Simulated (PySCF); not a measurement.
# U⁷⁸⁺: dipole response in even-tempered 16s13p4d4f

How polarisable is U⁷⁸⁺ at the levels listed below?

Method: unrestricted determinants in a Gaussian basis, no spin-orbit coupling in the energies. Code: PySCF 2.14.0.

**1. What is computed**

```
Element     : uranium (Z = 92)
Basis       : an uncontracted even-tempered set (16 s from 27 bohr⁻², ratio 2.5; 13 p from 36 bohr⁻², ratio 2.5; 4 d from 130 bohr⁻², ratio 2.7; 4 f from 200 bohr⁻², ratio 2.7)
Hamiltonian : the spin-free X2C one-electron Hamiltonian (Gaussian nucleus)
State 1     : U⁷⁸⁺: [Ne] 3s2 3p2, high-spin 3P determinant
Methods     : UHF, PBE0
```

Outer shells as boxes (Hund's rule):

U78+ [Ne] 3s2 3p2
```
[Ne] core
3s [↑↓]
3p [↑ ][↑ ][  ]
```

The runs were made by one driver on top of PySCF. The scripts below sum up each run's settings (the driver also hands on starting orbitals that pick excited configurations, and frozen orbitals as a list rather than a count), and the logs come from the driver's own runs. The driver starts from symmetry-adapted Hartree-Fock orbitals, holds the occupation by maximum overlap and uses a logarithmic radial grid for functionals, so a plain start would take other cycles.

The integrals over 103 functions and the set-up took 0.21 s of CPU time.

**2. U⁷⁸⁺, method by method**

**UHF**

input.py

```python
from pyscf import gto, scf, dft, mp, cc
mol = gto.M(atom="U 0 0 0", charge=78, spin=2, symmetry="D2h",
            basis=gto.etbs([(0, 16, 27, 2.5), (1, 13, 36, 2.5), (2, 4, 130, 2.7), (3, 4, 200, 2.7)]),
            nucmod="G")
mf = scf.UHF(mol).sfx2c1e()
mf.irrep_nelec = {'Ag': (3, 3), 'B1u': (2, 1), 'B2u': (2, 1), 'B3u': (1, 1)}
mf.kernel()
```

Standard output:

```text
damping factor = 0
level_shift factor = 0
DIIS = <class 'pyscf.scf.diis.CDIIS'>
diis_start_cycle = 1
diis_space = 10
diis_damp = 0
SCF conv_tol = 1e-09
SCF conv_tol_grad = None
number electrons alpha = 8  beta = 6
cycle= 1 E= -19792.2062458994  delta_E= -0.00679  |g|= 0.0624  |ddm|= 0.0162
cycle= 2 E= -19792.2062890145  delta_E= -4.31e-05  |g|= 0.00553  |ddm|= 0.00128
cycle= 3 E= -19792.2062893487  delta_E= -3.34e-07  |g|= 2.53e-05  |ddm|= 0.000121
cycle= 4 E= -19792.2062893487  delta_E= -2.18e-11  |g|= 6.14e-07  |ddm|= 2.62e-07
converged SCF energy = -19792.2062893487  <S^2> = 2.0001473  2S+1 = 3.0000982
```

CPU time 8.7 s on a shared host, the integrals not counted.

Orbital energies by shell (radii are means over both spins):

| shell | electrons | mean orbital energy (eV) | spread (eV) | rms radius (bohr) |
| --- | --- | --- | --- | --- |
| 1s α | 1 | -123799.4 | 0 | 0.0153 |
| 1s β | 1 | -123777.9 | 0 | 0.0153 |
| 2s α | 1 | -29046.6 | 0 | 0.0611 |
| 2s β | 1 | -29033.4 | 0 | 0.0611 |
| 2p α | 3 | -25516.4 | 13.730 | 0.0574 |
| 2p β | 3 | -25490.4 | 14.824 | 0.0574 |
| 3s α | 1 | -11723.5 | 0 | 0.148 |
| 3s β | 1 | -11647.9 | 0 | 0.148 |
| 3p α | 2 | -10702.2 | 0 | 0.149 |

⟨S²⟩ = 2.000, ⟨L²⟩ = 2.00.

The driver then solved the coupled dipole response at imaginary frequencies: mean α = 0.0006003 bohr³ (xx, yy, zz: 0.0007688, 0.0005160, 0.0005160), C₆ = 1.268e-05 au for a like pair.

Spin-orbit coupling is strong in this species (close to jj coupling), so the high-spin LS determinant is a model state, not a physical level.

**PBE0**

input.py, as changed from the run before:

```diff
@@ -4,3 +4,3 @@
             nucmod="G")
-mf = scf.UHF(mol).sfx2c1e()
+mf = dft.UKS(mol, xc="PBE0").sfx2c1e()
 mf.irrep_nelec = {'Ag': (3, 3), 'B1u': (2, 1), 'B2u': (2, 1), 'B3u': (1, 1)}
```

Standard output:

```text
damping factor = 0
level_shift factor = 0
DIIS = <class 'pyscf.scf.diis.CDIIS'>
diis_start_cycle = 1
diis_space = 10
diis_damp = 0
SCF conv_tol = 1e-09
SCF conv_tol_grad = None
number electrons alpha = 8  beta = 6
XC functionals = PBE0
    C. Adamo and V. Barone.,  J. Chem. Phys. 110, 6158 (1999)
    M. Ernzerhof and G. E. Scuseria.,  J. Chem. Phys. 110, 5029 (1999)
cycle= 1 E= -19795.2010203616  delta_E= -0.0167  |g|= 0.034  |ddm|= 0.0138
cycle= 2 E= -19795.2010242348  delta_E= -3.87e-06  |g|= 0.000849  |ddm|= 0.000404
cycle= 3 E= -19795.2010242405  delta_E= -5.68e-09  |g|= 2.47e-05  |ddm|= 1.56e-05
cycle= 4 E= -19795.2010242405  delta_E= -1.09e-11  |g|= 3.27e-07  |ddm|= 4.56e-07
converged SCF energy = -19795.2010242405  <S^2> = 2.0000582  2S+1 = 3.0000388
```

CPU time 10 s on a shared host, the integrals not counted.

The driver then solved the coupled dipole response at imaginary frequencies: mean α = 0.0005961 bohr³ (xx, yy, zz: 0.0007637, 0.0005122, 0.0005122), C₆ = 1.254e-05 au for a like pair.

Radial density 4πr²ρ of U⁷⁸⁺ at UHF, without picture-change correction:

| r (bohr) | density | spin density |
| --- | --- | --- |
| 0.000256 | 7.76 | 0.000 |
| 0.000430 | 14.4 | 0.000 |
| 0.000723 | 26.3 | 0.001 |
| 0.00122 | 45.7 | 0.005 |
| 0.00205 | 74.7 | 0.019 |
| 0.00344 | 110 | 0.082 |
| 0.00579 | 138 | 0.348 |
| 0.00973 | 134 | 1.328 |
| 0.0164 | 108 | 3.997 |
| 0.0275 | 130 | 7.207 |
| 0.0463 | 151 | 3.216 |
| 0.0779 | 63.3 | 2.762 |
| 0.131 | 40.4 | 17.856 |
| 0.220 | 7.34 | 3.873 |
| 0.371 | 0.0578 | 0.029 |

**3. The response side by side**

U⁷⁸⁺, in atomic units:

| method | mean α | C₆ (like pair) | S(−4) |
| --- | --- | --- | --- |
| UHF | 0.0006003 | 1.268e-05 | 3.439e-07 |
| PBE0 | 0.0005961 | 1.254e-05 | 3.394e-07 |

α(iu) at PBE0:

| u (hartree) | α(iu) (bohr³) |
| --- | --- |
| 0 | 0.0005961 |
| 5.00 | 0.0005877 |
| 10.0 | 0.0005641 |
| 20.0 | 0.0004877 |
| 30.0 | 0.0004009 |
| 40.0 | 0.0003244 |
| 50.0 | 0.0002638 |
| 75.0 | 0.0001683 |
| 100 | 0.0001192 |
| 150 | 7.435e-05 |
| 250 | 4.352e-05 |

**4. Results**

| quantity | value |
| --- | --- |
| α of U⁷⁸⁺ | 0.0005961 (PBE0) to 0.0006003 (UHF) bohr³ |

**Reading.** A single London oscillator with the computed α and C₆ of U⁷⁸⁺ at UHF would have ω = 4 C₆ / (3 α²) = 46.9 hartree. The basis is finite, and no extrapolation was made.
